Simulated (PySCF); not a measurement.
# LiBr with other numerical set-ups, part 2 of 4

PySCF 2.14.0; each run moves one setting of the base script, with the edits that it forces. The steps go on from the part before.

## 4. 6-31g*

Edit 2 changes basis set: jorge-dzp → 6-31g*.

The input, input.py:

```python
from pyscf import gto, scf, mcscf

mol = gto.M(
    atom='Li 0 0 0; Br 0 0 2.344',
    basis='6-31g*',
    charge=0,
    spin=0,
    verbose=4,
)
mf = scf.ROHF(mol)
mf.kernel()
mc = mcscf.CASSCF(mf, 8, 6)
mc.kernel()
mc.analyze()
mf.dip_moment()
print('orbital energies (hartree):', mf.mo_energy[..., max(0, mol.nelec[1]-3):mol.nelec[0]+3].round(4))
```

Launch:

```
$ OMP_NUM_THREADS=1 python input.py
```

Output:

```text
[... 14 set-up lines left out, the same as in an earlier log ...]
number of shells = 18
number of NR pGTOs = 122
number of NR cGTOs = 46
basis = 6-31g*
[... 18 set-up lines left out, the same as in an earlier log ...]
init E= -2578.36781813942
  HOMO = -0.414285047536151  LUMO = -0.0466291126494394  gap/eV = 10.00443
cycle= 1 E= -2579.61061768359  delta_E= -1.24  |g|= 0.221  |ddm|= 0.671
  HOMO = -0.294610856825822  LUMO = -0.0201903105956909  gap/eV = 7.46736
cycle= 2 E= -2579.63090828959  delta_E= -0.0203  |g|= 0.122  |ddm|= 0.445
  HOMO = -0.335501454336722  LUMO = -0.0141055733123316  gap/eV = 8.74563
cycle= 3 E= -2579.63308979591  delta_E= -0.00218  |g|= 0.0162  |ddm|= 0.086
  HOMO = -0.342318315314253  LUMO = -0.012305044092396  gap/eV = 8.98012
cycle= 4 E= -2579.63316272401  delta_E= -7.29e-05  |g|= 0.00318  |ddm|= 0.0158
  HOMO = -0.342390049469688  LUMO = -0.0118518281590889  gap/eV = 8.99440
cycle= 5 E= -2579.63317611145  delta_E= -1.34e-05  |g|= 0.000764  |ddm|= 0.00788
  HOMO = -0.34224679739668  LUMO = -0.0117721274352656  gap/eV = 8.99267
cycle= 6 E= -2579.63317711691  delta_E= -1.01e-06  |g|= 0.000233  |ddm|= 0.00197
  HOMO = -0.342236307515693  LUMO = -0.0118038070308781  gap/eV = 8.99153
cycle= 7 E= -2579.63317719485  delta_E= -7.79e-08  |g|= 6.71e-05  |ddm|= 0.000559
  HOMO = -0.342223820592964  LUMO = -0.0118110765453947  gap/eV = 8.99099
cycle= 8 E= -2579.63317720065  delta_E= -5.8e-09  |g|= 7.54e-06  |ddm|= 0.0002
  HOMO = -0.342223789066156  LUMO = -0.0118112185254553  gap/eV = 8.99098
cycle= 9 E= -2579.63317720071  delta_E= -6.37e-11  |g|= 1.2e-06  |ddm|= 2.06e-05
  HOMO = -0.342223863541216  LUMO = -0.0118111706110424  gap/eV = 8.99099
Extra cycle  E= -2579.63317720071  delta_E=    0  |g|= 4.59e-07  |ddm|= 2.94e-06
converged SCF energy = -2579.63317720071

******** <class 'pyscf.mcscf.mc1step.CASSCF'> ********
CAS (3e+3e, 8o), ncore = 16, nvir = 22
max_cycle_macro = 50
max_cycle_micro = 4
conv_tol = 1e-07
conv_tol_grad = None
orbital rotation max_stepsize = 0.02
orbital rotation threshold for CI restart = 0.01
augmented hessian ah_max_cycle = 30
augmented hessian ah_conv_tol = 1e-12
augmented hessian ah_linear dependence = 1e-14
augmented hessian ah_level shift = 1e-08
augmented hessian ah_start_tol = 2.5
augmented hessian ah_start_cycle = 3
augmented hessian ah_grad_trust_region = 3
kf_trust_region = 3
kf_interval = 4
ci_response_space = 4
ci_grad_trust_region = 3
with_dep4 0
natorb = False
canonicalization = True
sorting_mo_energy = False
ao2mo_level = 2
internal_rotation = False
******** <class 'pyscf.fci.direct_spin1.FCISolver'> ********
max. cycles = 50
conv_tol = 1e-08
davidson only = False
linear dependence = 1e-12
level shift = 0.001
max iter space = 12
nroots = 1
pspace_size = 400
spin = None
CASCI E = -2579.63393592170  S^2 = 0.0000000
Set conv_tol_grad to 0.000316228
macro iter   1 ( 21 JK    4 micro), CASSCF E = -2579.64794687120  dE = -1.40109495e-02  S^2 = 0.0000000
               |grad[o]|=0.00365  |grad[c]|=0.024  |ddm|=0.0225  |maxRot[o]|=0.294
macro iter   2 ( 21 JK    4 micro), CASSCF E = -2579.66855454753  dE = -2.06076763e-02  S^2 = 0.0000000
               |grad[o]|=0.0278  |grad[c]|=0.0335  |ddm|=0.052  |maxRot[o]|=0.297
macro iter   3 ( 21 JK    4 micro), CASSCF E = -2579.67292383235  dE = -4.36928482e-03  S^2 = 0.0000000
               |grad[o]|=0.00975  |grad[c]|=0.00625  |ddm|=0.00872  |maxRot[o]|=0.256
macro iter   4 ( 21 JK    4 micro), CASSCF E = -2579.67393944484  dE = -1.01561249e-03  S^2 = 0.0000000
               |grad[o]|=0.00593  |grad[c]|=0.00395  |ddm|=0.00177  |maxRot[o]|= 0.31
macro iter   5 ( 21 JK    4 micro), CASSCF E = -2579.67820151699  dE = -4.26207215e-03  S^2 = 0.0000000
               |grad[o]|=0.00459  |grad[c]|=0.0205  |ddm|=0.00323  |maxRot[o]|=0.236
macro iter   6 ( 21 JK    4 micro), CASSCF E = -2579.68712450838  dE = -8.92299139e-03  S^2 = 0.0000000
               |grad[o]|=0.00879  |grad[c]|=0.0137  |ddm|=0.00684  |maxRot[o]|=0.298
macro iter   7 ( 21 JK    4 micro), CASSCF E = -2579.68988508933  dE = -2.76058095e-03  S^2 = 0.0000000
               |grad[o]|=0.00692  |grad[c]|=0.0085  |ddm|=0.00332  |maxRot[o]|=0.298
macro iter   8 ( 21 JK    4 micro), CASSCF E = -2579.69488457636  dE = -4.99948703e-03  S^2 = 0.0000000
               |grad[o]|=0.00445  |grad[c]|=0.0226  |ddm|=0.00368  |maxRot[o]|=0.301
macro iter   9 ( 21 JK    4 micro), CASSCF E = -2579.70622160689  dE = -1.13370305e-02  S^2 = 0.0000000
               |grad[o]|=0.00924  |grad[c]|=0.0208  |ddm|=0.00742  |maxRot[o]|=0.303
macro iter  10 ( 19 JK    4 micro), CASSCF E = -2579.71143091684  dE = -5.20930995e-03  S^2 = 0.0000000
               |grad[o]|=0.0101  |grad[c]|=0.00894  |ddm|=0.00508  |maxRot[o]|=0.267
macro iter  11 (  9 JK    3 micro), CASSCF E = -2579.71143231141  dE = -1.39456506e-06  S^2 = 0.0000000
               |grad[o]|=0.00112  |grad[c]|=1.63e-05  |ddm|=0.000286  |maxRot[o]|=0.00269
macro iter  12 (  1 JK    1 micro), CASSCF E = -2579.71143231141  dE = -1.81898940e-12  S^2 = 0.0000000
               |grad[o]|=1.53e-05  |grad[c]|=2.21e-06  |ddm|=    0  |maxRot[o]|=    0
1-step CASSCF converged in  12 macro (218 JK  44 micro) steps
CASSCF canonicalization
Density matrix diagonal elements [1.97323493 1.97508549 1.97508732 0.01609753 0.01621841 0.0162162
 0.0144882  0.01357193]
CASSCF energy = -2579.71143231141
CASCI E = -2579.71143231141  E(CI) = -8.01800408673898  S^2 = 0.0000000
Natural occ [1.97511195 1.97511193 1.97337264 0.01689433 0.01619178 0.01619175
 0.01356281 0.01356281]
Natural orbital (expansion on meta-Lowdin AOs) in CAS space
               #1        #2        #3        #4        #5
0 Li 1s         -0.00000  -0.00000  -0.00435  -0.00140  -0.00000
0 Li 2s         -0.00000   0.00000  -0.18242   0.16811   0.00000
0 Li 3s          0.00000  -0.00000   0.03853  -0.23475  -0.00000
0 Li 2px         0.01258   0.07482   0.00000  -0.00000   0.13188
0 Li 2py         0.07482  -0.01258  -0.00000  -0.00000   0.20675
0 Li 2pz        -0.00000   0.00000  -0.05855   0.15645   0.00000
0 Li 3px        -0.00410  -0.02438  -0.00000   0.00000  -0.08266
0 Li 3py        -0.02438   0.00410   0.00000   0.00000  -0.12959
0 Li 3pz         0.00000  -0.00000   0.06160  -0.25529  -0.00000
0 Li 3dxy       -0.00000   0.00000   0.00000  -0.00000   0.00000
0 Li 3dyz        0.02719  -0.00457  -0.00000  -0.00000   0.23308
0 Li 3dz^2      -0.00000  -0.00000  -0.00139   0.13031   0.00000
0 Li 3dxz        0.00457   0.02719   0.00000  -0.00000   0.14867
0 Li 3dx2-y2    -0.00000  -0.00000  -0.00000   0.00000   0.00000
1 Br 1s          0.00000   0.00000  -0.00079   0.00009   0.00000
1 Br 2s          0.00000  -0.00000   0.00031   0.00013  -0.00000
1 Br 3s          0.00000   0.00000  -0.06999   0.00740   0.00000
1 Br 4s          0.00000   0.00000  -0.17931   0.04146   0.00000
1 Br 5s         -0.00000  -0.00000  -0.01108  -0.08575  -0.00000
1 Br 2px        -0.00008  -0.00050  -0.00000   0.00000  -0.00015
1 Br 2py        -0.00050   0.00008   0.00000   0.00000  -0.00024
1 Br 2pz        -0.00000   0.00000  -0.00039   0.00035   0.00000
1 Br 3px        -0.00130  -0.00776  -0.00000  -0.00000   0.00072
1 Br 3py        -0.00776   0.00131   0.00000  -0.00000   0.00112
1 Br 3pz        -0.00000   0.00000  -0.00853  -0.00182  -0.00000
1 Br 4px         0.16498   0.98138   0.00000   0.00000  -0.03095
1 Br 4py         0.98138  -0.16498  -0.00000   0.00000  -0.04852
1 Br 4pz         0.00000  -0.00000   0.95827   0.11459   0.00000
1 Br 5px         0.00727   0.04326   0.00000  -0.00000   0.08133
1 Br 5py         0.04327  -0.00727  -0.00000  -0.00000   0.12750
1 Br 5pz         0.00000  -0.00000   0.02752  -0.07860  -0.00000
1 Br 3dxy        0.00000  -0.00000  -0.00000   0.00000   0.00000
1 Br 3dyz       -0.00490   0.00083   0.00000   0.00000  -0.00058
1 Br 3dz^2      -0.00000   0.00000  -0.00494   0.00080   0.00000
1 Br 3dxz       -0.00082  -0.00491   0.00000   0.00000  -0.00037
1 Br 3dx2-y2    -0.00000   0.00000   0.00000  -0.00000   0.00000
1 Br 4dxy       -0.00000   0.00000   0.00000  -0.00000  -0.00000
1 Br 4dyz        0.02255  -0.00379  -0.00000  -0.00000   0.74252
1 Br 4dz^2       0.00000  -0.00000   0.04090  -0.86499  -0.00000
1 Br 4dxz        0.00379   0.02255   0.00000  -0.00000   0.47362
1 Br 4dx2-y2    -0.00000  -0.00000  -0.00000   0.00000  -0.00000
1 Br 5dxy        0.00000   0.00000   0.00000  -0.00000   0.00000
1 Br 5dyz        0.00240  -0.00040  -0.00000  -0.00000   0.16429
1 Br 5dz^2       0.00000  -0.00000   0.00273  -0.18263  -0.00000
1 Br 5dxz        0.00040   0.00240   0.00000  -0.00000   0.10479
1 Br 5dx2-y2    -0.00000   0.00000   0.00000   0.00000  -0.00000
               #6        #7        #8
0 Li 1s          0.00000   0.00000  -0.00000
0 Li 2s         -0.00000  -0.00001   0.00001
0 Li 3s          0.00000  -0.00001   0.00001
0 Li 2px        -0.20675  -0.00000   0.00000
0 Li 2py         0.13188  -0.00000   0.00000
0 Li 2pz        -0.00000  -0.00000   0.00000
0 Li 3px         0.12958   0.00000   0.00000
0 Li 3py        -0.08266   0.00000   0.00000
0 Li 3pz         0.00000  -0.00000   0.00000
0 Li 3dxy       -0.00000   0.00803   0.08852
0 Li 3dyz        0.14867  -0.00000   0.00000
0 Li 3dz^2      -0.00000   0.00000   0.00000
0 Li 3dxz       -0.23307  -0.00000  -0.00000
0 Li 3dx2-y2    -0.00000   0.08852  -0.00803
1 Br 1s         -0.00000  -0.00000   0.00000
1 Br 2s         -0.00000  -0.00000   0.00000
1 Br 3s         -0.00000  -0.00000   0.00000
1 Br 4s         -0.00000  -0.00000   0.00000
1 Br 5s          0.00000   0.00000   0.00001
1 Br 2px         0.00024   0.00000   0.00000
1 Br 2py        -0.00015   0.00000  -0.00000
1 Br 2pz        -0.00000  -0.00000   0.00000
1 Br 3px        -0.00112  -0.00000   0.00000
1 Br 3py         0.00072  -0.00000   0.00000
1 Br 3pz         0.00000  -0.00000   0.00000
1 Br 4px         0.04852   0.00000  -0.00000
1 Br 4py        -0.03095  -0.00000  -0.00000
1 Br 4pz        -0.00000  -0.00000   0.00000
1 Br 5px        -0.12750  -0.00000   0.00000
1 Br 5py         0.08133  -0.00000  -0.00000
1 Br 5pz         0.00000  -0.00000   0.00000
1 Br 3dxy       -0.00000   0.00006   0.00065
1 Br 3dyz       -0.00037   0.00000   0.00000
1 Br 3dz^2      -0.00000  -0.00000   0.00000
1 Br 3dxz        0.00058  -0.00000  -0.00000
1 Br 3dx2-y2    -0.00000   0.00065  -0.00006
1 Br 4dxy        0.00000  -0.08777  -0.96773
1 Br 4dyz        0.47362  -0.00000   0.00000
1 Br 4dz^2       0.00000  -0.00000   0.00000
1 Br 4dxz       -0.74252  -0.00000  -0.00000
1 Br 4dx2-y2     0.00000  -0.96773   0.08777
1 Br 5dxy        0.00000  -0.01977  -0.21796
1 Br 5dyz        0.10479  -0.00000  -0.00000
1 Br 5dz^2       0.00000  -0.00000   0.00000
1 Br 5dxz       -0.16429  -0.00000   0.00000
1 Br 5dx2-y2     0.00000  -0.21795   0.01977
<mo_coeff-mcscf|mo_coeff-hf>  1      1        1.00000000
<mo_coeff-mcscf|mo_coeff-hf>  2      2        0.99999997
<mo_coeff-mcscf|mo_coeff-hf>  3      3        0.99999923
<mo_coeff-mcscf|mo_coeff-hf>  4      4        0.78202579
<mo_coeff-mcscf|mo_coeff-hf>  4      5        0.62324452
<mo_coeff-mcscf|mo_coeff-hf>  5      4       -0.62324452
<mo_coeff-mcscf|mo_coeff-hf>  5      5        0.78202579
<mo_coeff-mcscf|mo_coeff-hf>  6      6        0.99999753
<mo_coeff-mcscf|mo_coeff-hf>  7      7        0.99999794
<mo_coeff-mcscf|mo_coeff-hf>  8      8        0.97118217
<mo_coeff-mcscf|mo_coeff-hf>  9      9        0.97118216
<mo_coeff-mcscf|mo_coeff-hf>  10     10       0.99998592
<mo_coeff-mcscf|mo_coeff-hf>  11     12       0.99810381
<mo_coeff-mcscf|mo_coeff-hf>  12     11       0.99810374
<mo_coeff-mcscf|mo_coeff-hf>  13     14       0.98783461
<mo_coeff-mcscf|mo_coeff-hf>  14     13       0.98783461
<mo_coeff-mcscf|mo_coeff-hf>  15     15       0.99996463
<mo_coeff-mcscf|mo_coeff-hf>  16     16       0.99212221
<mo_coeff-mcscf|mo_coeff-hf>  17     17       0.99200350
<mo_coeff-mcscf|mo_coeff-hf>  18     18       0.99992399
<mo_coeff-mcscf|mo_coeff-hf>  19     19       0.99992467
<mo_coeff-mcscf|mo_coeff-hf>  20     27       0.44711003
<mo_coeff-mcscf|mo_coeff-hf>  20     35      -0.49579284
<mo_coeff-mcscf|mo_coeff-hf>  20     38      -0.49454928
<mo_coeff-mcscf|mo_coeff-hf>  21     32       0.57109779
<mo_coeff-mcscf|mo_coeff-hf>  21     39      -0.44429088
<mo_coeff-mcscf|mo_coeff-hf>  21     40      -0.54160761
<mo_coeff-mcscf|mo_coeff-hf>  22     31       0.57109747
<mo_coeff-mcscf|mo_coeff-hf>  22     39      -0.54160743
<mo_coeff-mcscf|mo_coeff-hf>  22     40       0.44429473
<mo_coeff-mcscf|mo_coeff-hf>  23     38       0.84059931
<mo_coeff-mcscf|mo_coeff-hf>  24     37       0.97410197
<mo_coeff-mcscf|mo_coeff-hf>  25     20       0.99373193
<mo_coeff-mcscf|mo_coeff-hf>  26     21      -0.61928904
<mo_coeff-mcscf|mo_coeff-hf>  26     22       0.72045487
<mo_coeff-mcscf|mo_coeff-hf>  27     21      -0.72045300
<mo_coeff-mcscf|mo_coeff-hf>  27     22      -0.61928763
<mo_coeff-mcscf|mo_coeff-hf>  28     23      -0.99989466
<mo_coeff-mcscf|mo_coeff-hf>  29     24      -0.99927920
<mo_coeff-mcscf|mo_coeff-hf>  30     25      -0.46254323
<mo_coeff-mcscf|mo_coeff-hf>  30     26       0.78547091
<mo_coeff-mcscf|mo_coeff-hf>  31     25       0.78546821
<mo_coeff-mcscf|mo_coeff-hf>  31     26       0.46254131
<mo_coeff-mcscf|mo_coeff-hf>  32     27       0.80600263
<mo_coeff-mcscf|mo_coeff-hf>  32     35       0.42299288
<mo_coeff-mcscf|mo_coeff-hf>  33     28       0.90554609
<mo_coeff-mcscf|mo_coeff-hf>  34     29      -0.58347004
<mo_coeff-mcscf|mo_coeff-hf>  34     30       0.78360157
<mo_coeff-mcscf|mo_coeff-hf>  35     29       0.78360113
<mo_coeff-mcscf|mo_coeff-hf>  35     30       0.58346972
<mo_coeff-mcscf|mo_coeff-hf>  36     33       0.98539903
<mo_coeff-mcscf|mo_coeff-hf>  37     34       0.98539936
<mo_coeff-mcscf|mo_coeff-hf>  38     35       0.51643048
<mo_coeff-mcscf|mo_coeff-hf>  38     36       0.84419538
<mo_coeff-mcscf|mo_coeff-hf>  39     31      -0.46039229
<mo_coeff-mcscf|mo_coeff-hf>  39     32       0.52233700
<mo_coeff-mcscf|mo_coeff-hf>  39     40       0.64122717
<mo_coeff-mcscf|mo_coeff-hf>  40     31       0.52233426
<mo_coeff-mcscf|mo_coeff-hf>  40     32       0.46039021
<mo_coeff-mcscf|mo_coeff-hf>  40     39       0.64123031
<mo_coeff-mcscf|mo_coeff-hf>  41     41       0.89432852
<mo_coeff-mcscf|mo_coeff-hf>  42     42      -0.42489633
<mo_coeff-mcscf|mo_coeff-hf>  42     43       0.90501408
<mo_coeff-mcscf|mo_coeff-hf>  43     42       0.90501411
<mo_coeff-mcscf|mo_coeff-hf>  43     43       0.42489634
<mo_coeff-mcscf|mo_coeff-hf>  44     44      -0.60479780
<mo_coeff-mcscf|mo_coeff-hf>  44     45       0.79622502
<mo_coeff-mcscf|mo_coeff-hf>  45     44       0.79622503
<mo_coeff-mcscf|mo_coeff-hf>  45     45       0.60479781
<mo_coeff-mcscf|mo_coeff-hf>  46     46       0.99991874
** Largest CI components **
  [alpha occ-orbitals] [beta occ-orbitals]            CI coefficient
  [0 1 2]              [0 1 2]                        -0.980879275701
 ** Mulliken pop on meta-lowdin orthogonal AOs  **
 ** Mulliken pop  **
pop of  0 Li 1s           1.99968
pop of  0 Li 2s           0.13583
pop of  0 Li 3s           0.00420
pop of  0 Li 2px          0.01234
pop of  0 Li 2py          0.01235
pop of  0 Li 2pz          0.00989
pop of  0 Li 3px          0.00159
pop of  0 Li 3py          0.00159
pop of  0 Li 3pz          0.00968
pop of  0 Li 3dxy         0.00011
pop of  0 Li 3dyz         0.00274
pop of  0 Li 3dz^2        0.00041
pop of  0 Li 3dxz         0.00274
pop of  0 Li 3dx2-y2      0.00011
pop of  1 Br 1s           2.00000
pop of  1 Br 2s           1.99997
pop of  1 Br 3s           1.99941
pop of  1 Br 4s           1.94824
pop of  1 Br 5s           0.00343
pop of  1 Br 2px          2.00000
pop of  1 Br 2py          2.00000
pop of  1 Br 2pz          2.00000
pop of  1 Br 3px          1.99997
pop of  1 Br 3py          1.99997
pop of  1 Br 3pz          1.99996
pop of  1 Br 4px          1.95625
pop of  1 Br 4py          1.95625
pop of  1 Br 4pz          1.86081
pop of  1 Br 5px          0.00420
pop of  1 Br 5py          0.00420
pop of  1 Br 5pz          0.00167
pop of  1 Br 3dxy         2.00000
pop of  1 Br 3dyz         1.99999
pop of  1 Br 3dz^2        1.99999
pop of  1 Br 3dxz         1.99999
pop of  1 Br 3dx2-y2      2.00000
pop of  1 Br 4dxy         0.01281
pop of  1 Br 4dyz         0.01359
pop of  1 Br 4dz^2        0.01651
pop of  1 Br 4dxz         0.01359
pop of  1 Br 4dx2-y2      0.01281
pop of  1 Br 5dxy         0.00065
pop of  1 Br 5dyz         0.00063
pop of  1 Br 5dz^2        0.00059
pop of  1 Br 5dxz         0.00063
pop of  1 Br 5dx2-y2      0.00065
 ** Mulliken atomic charges  **
charge of    0Li =      0.80674
charge of    1Br =     -0.80674
Mulliken spin population analysis on meta-Lowdin AOs:
 ** Mulliken pop on meta-lowdin orthogonal AOs  **
 ** Mulliken pop  **
pop of  0 Li 1s           0.00000
pop of  0 Li 2s           0.00000
pop of  0 Li 3s           0.00000
pop of  0 Li 2px          0.00000
pop of  0 Li 2py         -0.00000
pop of  0 Li 2pz         -0.00000
pop of  0 Li 3px          0.00000
pop of  0 Li 3py          0.00000
pop of  0 Li 3pz          0.00000
pop of  0 Li 3dxy         0.00000
pop of  0 Li 3dyz         0.00000
pop of  0 Li 3dz^2       -0.00000
pop of  0 Li 3dxz         0.00000
pop of  0 Li 3dx2-y2      0.00000
pop of  1 Br 1s          -0.00000
pop of  1 Br 2s          -0.00000
pop of  1 Br 3s          -0.00000
pop of  1 Br 4s          -0.00000
pop of  1 Br 5s          -0.00000
pop of  1 Br 2px         -0.00000
pop of  1 Br 2py          0.00000
pop of  1 Br 2pz          0.00000
pop of  1 Br 3px         -0.00000
pop of  1 Br 3py          0.00000
pop of  1 Br 3pz         -0.00000
pop of  1 Br 4px         -0.00000
pop of  1 Br 4py          0.00000
pop of  1 Br 4pz         -0.00000
pop of  1 Br 5px          0.00000
pop of  1 Br 5py         -0.00000
pop of  1 Br 5pz          0.00000
pop of  1 Br 3dxy         0.00000
pop of  1 Br 3dyz         0.00000
pop of  1 Br 3dz^2        0.00000
pop of  1 Br 3dxz        -0.00000
pop of  1 Br 3dx2-y2      0.00000
pop of  1 Br 4dxy         0.00000
pop of  1 Br 4dyz         0.00000
pop of  1 Br 4dz^2       -0.00000
pop of  1 Br 4dxz         0.00000
pop of  1 Br 4dx2-y2      0.00000
pop of  1 Br 5dxy         0.00000
pop of  1 Br 5dyz         0.00000
pop of  1 Br 5dz^2       -0.00000
pop of  1 Br 5dxz         0.00000
pop of  1 Br 5dx2-y2      0.00000
 ** Mulliken atomic charges  **
charge of    0Li =      3.00000
charge of    1Br =     35.00000
spop of 0 Li 1s         0.00000
spop of 0 Li 2s         0.00000
spop of 0 Li 3s         0.00000
spop of 0 Li 2px        0.00000
spop of 0 Li 2py       -0.00000
spop of 0 Li 2pz       -0.00000
spop of 0 Li 3px        0.00000
spop of 0 Li 3py        0.00000
spop of 0 Li 3pz        0.00000
spop of 0 Li 3dxy       0.00000
spop of 0 Li 3dyz       0.00000
spop of 0 Li 3dz^2     -0.00000
spop of 0 Li 3dxz       0.00000
spop of 0 Li 3dx2-y2    0.00000
spop of 1 Br 1s        -0.00000
spop of 1 Br 2s        -0.00000
spop of 1 Br 3s        -0.00000
spop of 1 Br 4s        -0.00000
spop of 1 Br 5s        -0.00000
spop of 1 Br 2px       -0.00000
spop of 1 Br 2py        0.00000
spop of 1 Br 2pz        0.00000
spop of 1 Br 3px       -0.00000
spop of 1 Br 3py        0.00000
spop of 1 Br 3pz       -0.00000
spop of 1 Br 4px       -0.00000
spop of 1 Br 4py        0.00000
spop of 1 Br 4pz       -0.00000
spop of 1 Br 5px        0.00000
spop of 1 Br 5py       -0.00000
spop of 1 Br 5pz        0.00000
spop of 1 Br 3dxy       0.00000
spop of 1 Br 3dyz       0.00000
spop of 1 Br 3dz^2      0.00000
spop of 1 Br 3dxz      -0.00000
spop of 1 Br 3dx2-y2    0.00000
spop of 1 Br 4dxy       0.00000
spop of 1 Br 4dyz       0.00000
spop of 1 Br 4dz^2     -0.00000
spop of 1 Br 4dxz       0.00000
spop of 1 Br 4dx2-y2    0.00000
spop of 1 Br 5dxy       0.00000
spop of 1 Br 5dyz       0.00000
spop of 1 Br 5dz^2     -0.00000
spop of 1 Br 5dxz       0.00000
spop of 1 Br 5dx2-y2    0.00000
Mulliken atomic spins:
spin of  0Li =      0.00000
spin of  1Br =      0.00000
Dipole moment(X, Y, Z, Debye): -0.00000, -0.00000, -8.27658
orbital energies (hartree): [-0.3691 -0.3422 -0.3422 -0.0118  0.0553  0.0553]
```

Wall time 6.9 s (1 thread of Arm Neoverse N1, shared host).

This run: E(SCF) = -2579.633177 Eh (+6.3133 eV from the base), 9 cycles, E(CAS) − E(SCF) = -0.07826 Eh, μ = 8.28 D (of the SCF density).

Natural occupations of the active orbitals: 1.98, 1.98, 1.97, 0.02, 0.02, 0.02, 0.01, 0.01. All lie within 0.1 of a whole number.

(Part 2 of 4 ends here.)
